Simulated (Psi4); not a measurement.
**CH5BO2 (SMILES COBO): M06-2X/cc-pVDZ**

Aim: the vertical ionisation energy of CH5BO2 at M06-2X/cc-pVDZ, from 2 runs. The job is set up through a Python script.

The calculation is run with Psi4 1.11.

## Step 1: The molecule

The species is CH5BO2 (9 atoms), meant as a singlet with charge 0. SMILES: `COBO`. The coordinates come from a PBE0-D4/def2-TZVP relaxation. This is one conformer, not always the lowest.

Bond lengths: C1–O2 1.410 Å, O2–B3 1.356 Å, B3–O4 1.356 Å, C1–H5 1.094 Å, C1–H6 1.092 Å, C1–H7 1.092 Å, B3–H8 1.199 Å, O4–H9 0.962 Å. Some angles: C1–O2–B3 121.7°, O2–B3–O4 119.6°, O2–C1–H5 111.5°, O2–C1–H6 109.2°, O2–C1–H7 109.3°, O2–B3–H8 121.8°, O4–B3–H8 118.6°, B3–O4–H9 112.1°, H5–C1–H6 109.1°, H5–C1–H7 109.0°.

## Step 2: The energy at M06-2X/cc-pVDZ

The input, job.py:

```python
import psi4

psi4.set_memory('2200 MB')
psi4.set_num_threads(1)
psi4.core.set_output_file('psi4.out', False)

molecule = psi4.geometry("""
0 1
C
O 1 1.410195
B 2 1.355959 1 121.7479
O 3 1.355649 2 119.59263 1 -179.89416
H 1 1.093615 2 111.54184 3 -0.9633
H 1 1.092237 5 109.05593 2 120.68693
H 1 1.092345 6 108.6743 5 -118.76335
H 3 1.198599 4 118.6157 2 179.93643
H 4 0.962402 3 112.12947 8 179.98551
symmetry c1
no_reorient
no_com
""")

psi4.set_options({
    'puream': True,
    'e_convergence': 1e-09,
    'd_convergence': 1e-08,
    'scf_type': 'pk',
    'dft_radial_points': 99,
    'dft_spherical_points': 590,
})

E, wfn = psi4.energy('m06-2x/cc-pVDZ', molecule=molecule, return_wfn=True)
psi4.oeprop(wfn, 'QUADRUPOLE', 'LOWDIN_CHARGES', 'DIPOLE', title='M06-2X')
print(f'total energy {E:.8f} hartree = {E * 27.211386:.5f} eV')
```

The run is started by

```bash
python job.py
```

psi4.out:

```text
[...]
  Running in c1 symmetry.
[...]
  Nuclear repulsion =  115.438973459004870
[...]
  Multiplicity = 1
[...]
  Nalpha       = 16
  Nbeta        = 16
[...]
    Number of basis functions: 81
[...]
   @RKS iter   1:  -216.26631482438427   -6.10363e-01   7.54694e-03 ADIIS/DIIS
[...]
   @RKS iter  11:  -216.42595640985735   -4.68958e-12   4.68034e-09 DIIS
[...]
    Orbital Energies [Eh]
    ---------------------
    Doubly Occupied:
       1A    -19.646333     2A    -19.638749     3A    -10.598653
       4A     -7.079764     5A     -1.167087     6A     -1.128922
       7A     -0.791431     8A     -0.636647     9A     -0.592272
      10A     -0.545397    11A     -0.533296    12A     -0.448702
      13A     -0.437991    14A     -0.432893    15A     -0.384330
      16A     -0.364317
[...]
  @RKS Final Energy:  -216.42595640985735
   => Energetics <=
    Nuclear Repulsion Energy =            115.4389734590048704
    One-Electron Energy =                -523.5234686830733608
    Two-Electron Energy =                 205.4071590320751852
    DFT Exchange-Correlation Energy =     -13.7486202178640013
    Empirical Dispersion Energy =           0.0000000000000000
    VV10 Nonlocal Energy =                  0.0000000000000000
    Total Energy =                       -216.4259564098573492
[...]
 Multipole Moments:
 ------------------------------------------------------------------------------------
     Multipole            Electronic (a.u.)      Nuclear  (a.u.)        Total (a.u.)
 ------------------------------------------------------------------------------------
 L = 1.  Multiply by 2.5417464519 to convert [e a0] to [Debye]
 Dipole X            :         -0.0026588            0.0011936           -0.0014652
 Dipole Y            :         -0.3903395            0.8943942            0.5040547
 Dipole Z            :          4.1087236           -4.5952492           -0.4865256
 Magnitude           :                                                    0.7005572
 L = 2.  Multiply by 1.3450342976 to convert [e a0^2] to [Debye ang]
 Quadrupole XX       :        -23.3924096            5.6250484          -17.7673612
 Quadrupole XY       :         -0.0120216            0.0115800           -0.0004416
[...]
```

Standard output:

```text
total energy -216.42595641 hartree = -5889.25024 eV
```

Run time: 51 s. Hardware: 1 thread of Intel Xeon Platinum 8259CL at 2.50GHz (Skylake/Cascade Lake), shared host; peak memory 1.2 GiB.

## Step 3: The doublet cation: energy and gradient at UM06-2X/cc-pVDZ

The input, ch5bo2.py:

```python
import psi4

psi4.set_memory('2200 MB')
psi4.set_num_threads(1)
psi4.core.set_output_file('run.log', False)

m = psi4.geometry("""
1 2
C      0.281800     0.801900    -1.057400
O     -0.113500     0.454800     0.251000
B     -0.134900    -0.834100     0.671600
O     -0.524600    -1.118500     1.938500
H      0.568100    -0.079800    -1.637600
H      1.131400     1.486400    -1.006200
H     -0.544800     1.307500    -1.561700
H      0.183900    -1.738400    -0.047600
H     -0.758900    -0.326300     2.432200
symmetry c1
""")

psi4.set_options({
    'reference': 'uks',
    'puream': True,
    'e_convergence': 1e-09,
    'd_convergence': 1e-08,
    'scf_type': 'pk',
    'dft_radial_points': 99,
    'dft_spherical_points': 590,
    'maxiter': 100,
})

E, wfn = psi4.gradient('m06-2x/cc-pVDZ', return_wfn=True)
psi4.oeprop(wfn, 'MAYER_INDICES', 'DIPOLE', 'MULLIKEN_CHARGES')
print('gradient / Eh bohr^-1')
print(E.np.round(6))
print(f'energy = {wfn.energy():.10f} Eh')
```

The run is started by

```bash
python ch5bo2.py
```

run.log:

```text
[...]
  Running in c1 symmetry.
[...]
  Nuclear repulsion =  115.438950461155656
[...]
  Multiplicity = 2
[...]
  Nalpha       = 16
  Nbeta        = 15
[...]
    Number of basis functions: 81
[...]
   @UKS iter   1:  -215.91478691334402   -2.58837e-01   5.69761e-03 ADIIS/DIIS
[...]
   @UKS iter  18:  -216.01635226807250   -5.01075e-11   9.16592e-09 DIIS
[...]
   @S^2 Observed:                7.699624012E-01
[...]
  @UKS Final Energy:  -216.01635226807250
   => Energetics <=
    Nuclear Repulsion Energy =            115.4389504611556561
    One-Electron Energy =                -514.4989660495280077
    Two-Electron Energy =                 196.5961273269986407
    DFT Exchange-Correlation Energy =     -13.5524640066987576
    Empirical Dispersion Energy =           0.0000000000000000
    VV10 Nonlocal Energy =                  0.0000000000000000
    Total Energy =                       -216.0163522680724952
  UHF NO Occupations:
  HONO-2 :   14  A 1.9993469
  HONO-1 :   15  A 1.9913095
[...]
  -Total Gradient:
     Atom            X                  Y                   Z
    ------   -----------------  -----------------  -----------------
       1       -0.002228306464     0.037407926738    -0.008901207389
       2       -0.002472177098    -0.063027893603     0.026240694694
       3       -0.002518119403     0.078346077315    -0.014444549754
       4       -0.006392947312    -0.007833577308     0.021883940193
       5        0.000446718365     0.004311108303    -0.001599386824
       6       -0.005123750965    -0.017141771628    -0.006268342408
       7        0.011438251326    -0.015317120989    -0.000685561201
       8        0.000971323732    -0.005656654424    -0.001276681000
       9        0.005906227989    -0.011125869235    -0.015028287946
[...]
 Multipole Moments:
 ------------------------------------------------------------------------------------
     Multipole            Electronic (a.u.)      Nuclear  (a.u.)        Total (a.u.)
 ------------------------------------------------------------------------------------
 L = 1.  Multiply by 2.5417464519 to convert [e a0] to [Debye]
 Dipole X            :         -0.9651043            1.1507181            0.1856138
 Dipole Y            :         -0.9543896            1.9946939            1.0403043
 Dipole Z            :          3.2043775           -4.0759431           -0.8715656
 Magnitude           :                                                    1.3697854
[...]
```

Standard output:

```text
gradient / Eh bohr^-1
[[-0.002228  0.037408 -0.008901]
 [-0.002472 -0.063028  0.026241]
 [-0.002518  0.078346 -0.014445]
 [-0.006393 -0.007834  0.021884]
 [ 0.000447  0.004311 -0.001599]
 [-0.005124 -0.017142 -0.006268]
 [ 0.011438 -0.015317 -0.000686]
 [ 0.000971 -0.005657 -0.001277]
 [ 0.005906 -0.011126 -0.015028]]
energy = -216.0163522681 Eh
```

Wall time 2.1 min (1 thread of Intel Xeon Platinum 8259CL at 2.50GHz (Skylake/Cascade Lake), shared host); peak memory 1.2 GiB.

## Step 4: Summary of results

At M06-2X/cc-pVDZ:

| quantity | value |
| --- | --- |
| singlet CH5BO2: total energy | -216.42596 Eh |
| singlet CH5BO2: dipole moment | 1.78 D |
| singlet CH5BO2: HOMO energy | -9.91 eV |
| singlet CH5BO2: LUMO energy | 2.40 eV |
| singlet CH5BO2: HOMO–LUMO gap | 12.32 eV |
| doublet cation: total energy | -216.01635 Eh |
| doublet cation: HOMO energy (highest over α and β) | -17.47 eV |
| doublet cation: LUMO energy (lowest over α and β) | -12.48 eV |
| doublet cation: ⟨S²⟩ | 0.770 |
| doublet cation: largest force on an atom | 4.099 eV/Å |
| vertical ionisation energy (to the doublet cation) | 11.146 eV |

In words: The vertical ionisation energy comes to 11.15 eV (1075 kJ/mol). The negative HOMO energy of the first species, 9.91 eV, lies 1.23 eV below that difference. Mulliken charges (doublet cation) run from +0.03 on H8 to +0.22 on H9.
